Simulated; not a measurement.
# RbO3: one candidate structure, part 4 of 4

Aim: relax RbO3 from this start, GeP3 type (R-3m, No. 166), and see where it ends.

DFT PBE, scalar-relativistic, plane waves, PAW.

## Step 5: Changing settings: mp_grid.grid [4, 4, 4], lower_state_search light, accuracy medium, ecutwfc left out

input.yaml

```yaml
crystal:
  lattice:
    - [3.5675782203, 2.0597422458, 4.0010128293]
    - [-3.5675782203, 2.0597422458, 4.0010128293]
    - [0.0, -4.1194844917, 4.0010128293]
  atoms:
    - { symbol: Rb, position: [0.2316590938, 0.2316590938, 0.2316590938] }
    - { symbol: Rb, position: [0.7683409062, 0.7683409062, 0.7683409062] }
    - { symbol: O, position: [0.8538382397, 0.2284010033, 0.8538382397], spin: 0.27 }
    - { symbol: O, position: [0.8538382397, 0.8538382397, 0.2284010033], spin: 0.27 }
    - { symbol: O, position: [0.2284010033, 0.8538382397, 0.8538382397], spin: 0.27 }
    - { symbol: O, position: [0.1461617603, 0.7715989967, 0.1461617603], spin: 0.27 }
    - { symbol: O, position: [0.7715989967, 0.1461617603, 0.1461617603], spin: 0.27 }
    - { symbol: O, position: [0.1461617603, 0.1461617603, 0.7715989967], spin: 0.27 }
kpoints:
  mp_grid: { grid: [4, 4, 4] }
hamiltonian:
  xc: pbe
scf:
  occupations: { method: gaussian, width: 0.02 }
  lower_state_search: light
output:
  forces: true
  eigenvalues: true
  stress: true
magnetization:
  spin_polarized: true
accuracy: medium
```

Command:

```bash
$ dft run input.yaml --threads 1 --pin off --max-ram 2560MiB --backend cpu --events-out ev --progress --plain --runs-dir out
```

Standard output:

```text
Warning: RAYON_NUM_THREADS=1 ignored (pool sized by the plan → 1); use --threads N
Engine: dft, aarch64-unknown-linux-gnu
Pseudopotentials: kind: paw
Pseudopotential: Rb, paw, valence charge 9, recommended cutoff 420 eV (normal), Rb.paw
Pseudopotential: O, paw, valence charge 6, recommended cutoff 420 eV (normal), O.paw
Functional definition: PBE
  parameter kappa = 0.804
  parameter beta = 0.06672455060314922
  exchange = pbe_x(kappa = kappa, mu = beta*pi^2/3)
  correlation = pbe_c(beta = beta)
Crystal: 8 atoms, lattice volume = 176.404 Å³
Basis set: ecut = 420 eV, 3439 PW (Γ), exchange–correlation on 80×80×80 points (8 copies of the dense FFT grid, shifted against one another)
Bands: 36, of which v1, the nominal top of the filled ones, is band 27 counted from 1 (26 counted from 0)
Symmetry: 12 space group operations
Space group: R-3m (ITA 166), of the structure as read, at distance tolerance 5.6e-5 Å
Magnetic group: BNS 166.97 (UNI 1327), of the structure as read, at distance tolerance 5.6e-5 Å
k-points: 13 of 64
Non-local potential: Rb, projectors of the file, l = 0: 3, l = 1: 2, l = 2: 2
Non-local potential: O, projectors of the file, l = 0: 2, l = 1: 2, l = 2: 1
PAW form: soft (Blöchl's): semilocal exchange-correlation on the pseudo side does not see the compensation charge
PAW one-centre angular grid: Rb, 110 points (default); XC on 64 Gauss nodes
PAW one-centre angular grid: O, 110 points (default); XC on 64 Gauss nodes
Initial density: superposition of atomic densities (chi_scale 0.1, normalization cell, long waves kept (reshape's long-wave potential 0.03 eV rms))
Starting moments: Σ|m| = 1.62 μB on 6 of 8 sites
Initial wavefunctions: pseudopotential atomic-orbital guess
Functional: x = pbe(κ = 0.804, μ = 0.2195149727645171), c = pbe(β = 0.06672455060314922)
SCF iter   1: F=—  HF=-9932.419977 eV  |F-HF|=—  |Δ(HF+E_count)|=         —  Δρ=6.10e-2 (↑6.10e-2 ↓4.88e-2)  dr2=2.47e1  dr2_m=2.11e-1  M=0.438 μB ∫|m|=0.478 μB  β_m=0.30  ethr=3.10e-3  ⟨swp⟩=7.7  Hψ=4735  notcnv=0
preconditioner: auto → none  [metal: Δε(μ)=0.000 eV  Ē_g=12.374 eV  σ=0.020 eV  W_gap=0.00  n_scr=26 (ndim 8)  ℏωp=19.4 eV  f_vac=0.161  D(μ)=5.06/eV (n_scr^D=26)  sad-step TF]
SCF iter   2: F=—  HF=-9928.389787 eV  |F-HF|=—  |Δ(HF+E_count)|=    4.03e0  Δρ=3.39e-2 (↑3.39e-2 ↓3.19e-2)  dr2=9.18e0  dr2_m=7.42e-2  M=0.620 μB ∫|m|=0.651 μB  β_m=0.30  ethr=3.10e-3  ⟨swp⟩=3.1  Hψ=2024  notcnv=0  defer=110
spin-set hold released at iteration 2 (site moments show no strong build): the magnetisation degrees of freedom join the quasi-Newton model from the next iteration; the mixer history was kept
SCF iter   3: F=—  HF=-9925.413496 eV  |F-HF|=—  |Δ(HF+E_count)|=    2.98e0  Δρ=1.62e-2 (↑1.62e-2 ↓1.61e-2)  dr2=1.12e0  dr2_m=2.03e-1  M=1.569 μB ∫|m|=1.581 μB  β_m=0.30  ethr=3.10e-3  ⟨swp⟩=4.0  Hψ=2138  notcnv=0  defer=102
SCF iter   4: F=—  HF=-9925.102308 eV  |F-HF|=—  |Δ(HF+E_count)|=   3.11e-1  Δρ=1.52e-2 (↑1.52e-2 ↓8.60e-3)  dr2=1.61e-1  dr2_m=1.86e-1  M=2.000 μB ∫|m|=2.019 μB  β_m=0.44  ethr=2.07e-3  ⟨swp⟩=3.1  Hψ=1813  notcnv=0  defer=94
SCF iter   5: F=—  HF=-9925.149950 eV  |F-HF|=—  |Δ(HF+E_count)|=   4.76e-2  Δρ=5.37e-3 (↑5.01e-3 ↓5.37e-3)  dr2=5.84e-3  dr2_m=4.15e-2  M=2.000 μB ∫|m|=2.032 μB  β_m=0.60  ethr=2.99e-4  ⟨swp⟩=2.6  Hψ=1777  notcnv=0  defer=93
SCF iter   6: F=—  HF=-9925.174791 eV  |F-HF|=—  |Δ(HF+E_count)|=   2.48e-2  Δρ=1.82e-3 (↑8.38e-4 ↓1.82e-3)  dr2=3.94e-3  dr2_m=2.04e-3  M=2.000 μB ∫|m|=2.043 μB  β_m=0.68  ethr=1.08e-5  ⟨swp⟩=2.7  Hψ=1751  notcnv=0  defer=93
SCF iter   7: F=—  HF=-9925.175031 eV  |F-HF|=—  |Δ(HF+E_count)|=   2.40e-4  Δρ=5.58e-4 (↑2.18e-4 ↓5.58e-4)  dr2=7.25e-4  dr2_m=2.00e-4  M=2.000 μB ∫|m|=2.046 μB  β_m=0.81  ethr=7.29e-6  ⟨swp⟩=2.5  Hψ=1633  notcnv=0  defer=93
SCF iter   8: F=—  HF=-9925.174913 eV  |F-HF|=—  |Δ(HF+E_count)|=   1.18e-4  Δρ=2.42e-4 (↑8.22e-5 ↓2.42e-4)  dr2=1.29e-4  dr2_m=3.83e-5  M=2.000 μB ∫|m|=2.047 μB  β_m=0.91  ethr=1.34e-6  ⟨swp⟩=2.2  Hψ=1264  notcnv=0  defer=93
SCF iter   9: F=—  HF=-9925.174896 eV  |F-HF|=—  |Δ(HF+E_count)|=   1.69e-5  Δρ=5.66e-5 (↑4.09e-5 ↓5.66e-5)  dr2=6.34e-6  dr2_m=3.00e-6  M=2.000 μB ∫|m|=2.047 μB  β_m=0.84  ethr=2.38e-7  ⟨swp⟩=2.0  Hψ=1366  notcnv=0  defer=93
SCF iter  10: F=—  HF=-9925.174725 eV  |F-HF|=—  |Δ(HF+E_count)|=   1.71e-4  Δρ=1.42e-5 (↑1.42e-5 ↓5.13e-6)  dr2=2.04e-7  dr2_m=1.17e-7  M=2.000 μB ∫|m|=2.048 μB  β_m=0.84  ethr=1.17e-8  ⟨swp⟩=2.0  Hψ=1627  notcnv=0  defer=93
SCF iter  11: F=—  HF=-9925.174725 eV  |F-HF|=—  |Δ(HF+E_count)|=   2.64e-8  Δρ=2.14e-6 (↑1.96e-6 ↓2.14e-6)  dr2=3.03e-9  dr2_m=5.24e-9  M=2.000 μB ∫|m|=2.048 μB  β_m=0.89  ethr=1.85e-10  ⟨swp⟩=12.6  Hψ=4667  notcnv=0
SCF iter  12: F=-9925.174725 eV  HF=-9925.174725 eV  |F-HF|=1.87e-10  |Δ(HF+E_count)|=   4.14e-9  Δρ=2.94e-7 (↑2.66e-7 ↓2.94e-7)  dr2=3.15e-10  dr2_m=2.86e-11  M=2.000 μB ∫|m|=2.048 μB  ethr=5.60e-12  ⟨swp⟩=4.0  Hψ=2455  notcnv=0
SCF 1 converged in 12 iterations: F = -9925.174725 eV  dr2 = 3.15e-10
SCF converged after 12 iterations
Magnetization: 2.0000 μB (28.0000 up, 26.0000 down)
Absolute magnetization: 2.0489 μB (∫|ρ↑−ρ↓|, with the PAW one-centre terms)
Spin contamination: 0.0047 ħ² per cell (⟨S²⟩ above its minimum at these occupations)
Per-site moments (μB) at R_I (Å): [(0.00446652335449747, 1.2205940468927026), (0.004466523354497502, 1.220594046892703), (0.24816601271673108, 0.6705514605578909), (0.24816601271673092, 0.6705514605578909), (0.248166012716731, 0.6705514605578909), (0.24816601271673097, 0.6705514605578909), (0.24816601271673094, 0.6705514605578909), (0.2481660127167309, 0.6705514605578909)]
Free energy (F): -9925.174725 eV
Harris-Foulkes:  -9925.174725 eV  (|F-HF|=1.87e-10)
Internal energy: -9925.174725 eV  (E = F + TS)
E sigma→0 (E₀):  -9925.174725 eV
Fermi energy:    3.138121 eV
--- Per-component energies (eV) ---
  E_band       = -414.794153
  E_kinetic    = 1409.112363
  E_local      = -4736.463792  (includes V_loc(G=0)·N_el)
  E_nonlocal   = 635.708638
  E_hartree    = 1691.881353
  E_xc         = -698.085634
  E_vxc        = -830.549831  (∫ρ·V_xc dr)
  E_paw        = -6174.293094  (= ΣΔE_a)
  E_vpaw       = -276.377433  (= ΣTr[D̂ρ^β])
  E_aug_tail   = 0.012989  (compensation charges beyond the density's cutoff)
  E_ewald      = -2053.047549
  E_smearing   = -0.000000  (= −TS)
  E_closure    = -0.000000  (closes the sum)
  Σ components = -9925.174725   (vs F -9925.174725, Δ=0.00e0)
--- Forces (eV/Å), atoms counted from 1 ---
  atom   1  Rb    -0.00000000    -0.00000000     0.00068984
  atom   2  Rb     0.00000000     0.00000000    -0.00068984
  atom   3  O     -0.00078712     0.00045444     0.00008399
  atom   4  O      0.00000000    -0.00090889     0.00008399
  atom   5  O      0.00078712     0.00045444     0.00008399
  atom   6  O      0.00078712    -0.00045444    -0.00008399
  atom   7  O     -0.00078712    -0.00045444    -0.00008399
  atom   8  O     -0.00000000     0.00090889    -0.00008399
  max |Σ_I F_I| component: 2.67e-18 eV/Å
--- Stress (GPa, compression-positive) ---
       -0.005352      -0.000000      -0.000000
       -0.000000      -0.005352      -0.000000
       -0.000000      -0.000000       0.035524
  P = ⅓ Tr σ = 0.0083 GPa (0.083 kbar)
--- Band table (eV; the first three rows and the last of 26) ---
  k-point 0 ↑: bands = ["-23.6270", "-23.5976", "-20.0142", "-18.2662", "-18.2662", "-14.4978", "-14.4978", "-11.7102", "-7.8613", "-7.8613", "-7.7910", "-7.7746", "-7.7051", "-7.7051", "-5.4773", "-4.0184", "-3.6990", "-3.6990", "-2.6004", "-2.6004", "-2.2360", "-0.3302", "-0.3302", "0.2854", "0.2854", "1.4431", "2.8049", "2.8049", "3.7066", "4.8467", "4.8467", "5.8700", "5.9402", "9.0911", "9.0911", "9.1735"]
  k-point 1 ↑: bands = ["-23.6215", "-23.6001", "-20.0208", "-18.2688", "-18.2659", "-14.4979", "-14.4963", "-11.7226", "-7.8524", "-7.8504", "-7.7605", "-7.7488", "-7.7214", "-7.6871", "-5.4797", "-3.9976", "-3.7143", "-3.7007", "-2.6188", "-2.5741", "-2.2636", "-0.3937", "-0.3237", "0.1987", "0.2975", "1.4479", "2.8140", "2.8174", "3.6906", "4.7099", "4.8351", "5.9081", "6.3653", "8.4715", "9.0710", "9.2229"]
  k-point 2 ↑: bands = ["-23.6133", "-23.6054", "-20.0274", "-18.2714", "-18.2655", "-14.4981", "-14.4949", "-11.7348", "-7.8319", "-7.8237", "-7.7889", "-7.7455", "-7.6786", "-7.6738", "-5.4819", "-3.9765", "-3.7294", "-3.7000", "-2.6459", "-2.5480", "-2.2842", "-0.4607", "-0.3169", "0.1185", "0.3102", "1.4547", "2.8239", "2.8279", "3.6657", "4.6172", "4.8236", "5.8777", "7.1965", "7.5987", "9.0226", "9.0935"]
  k-point 12 ↓: bands = ["-23.6041", "-23.5959", "-19.4434", "-17.6891", "-17.6891", "-13.9781", "-13.9781", "-11.3079", "-7.7350", "-7.7350", "-7.6654", "-7.6654", "-7.6255", "-7.5707", "-5.0358", "-3.4724", "-3.2908", "-3.2908", "-2.3282", "-1.8131", "-1.8131", "-0.2086", "-0.2086", "0.4325", "0.4325", "1.7465", "3.5819", "3.5819", "4.2743", "5.2762", "5.2762", "6.3853", "7.6477", "8.7593", "8.7971", "8.7971"]
```

Wall time 16 s (1 thread of Arm Neoverse V1, shared host); peak memory 0.46 GiB.

```
    run     ending  energy change  pressure (GPa)  gap (eV)  abs. moment (μB)  force (eV/Å)  cycles     time
 step 4  converged              0             0.0      0.44              2.05          0.00       -  5.6 min
variant  converged   0.0 meV/atom             0.0      0.44              2.05          0.00      12     16 s
```

0.0 meV/atom.

## Step 6: Ranking

The summary covers parts 1 to 4.

Formation energies count from the elements, computed with the same settings in runs not shown here.

Rows marked E are candidates relaxed earlier by the same steps.

| candidate | start | space group at the end | atoms | volume (Å³/atom) | energy above the lowest (meV/atom) | gap on the mesh (eV) | formation energy (eV/atom) | largest moment (μB) |
| --- | --- | --- | --- | --- | --- | --- | --- | --- |
| A | GeP3 type (R-3m, No. 166) | R-3m | 8 | 22.05 | 0.0 | 0.44 | -0.083 | 0.25 |
| E1 | BiF3 (D0_3) type (Fm-3m, No. 225) | Fm-3m | 4 | 17.07 | 908.1 | 0.00 | +0.825 | 1.72 |

In words: The lowest is A, in R-3m; E1 follows 908 meV/atom higher. The ranking holds among these candidates alone. With -0.08 eV/atom the lowest lies under the elements, which doesn't yet make it stable against other compounds of them.

These are semilocal Kohn-Sham gaps, which aren't the measured quantity. Such gaps usually fall short of the measured ones.
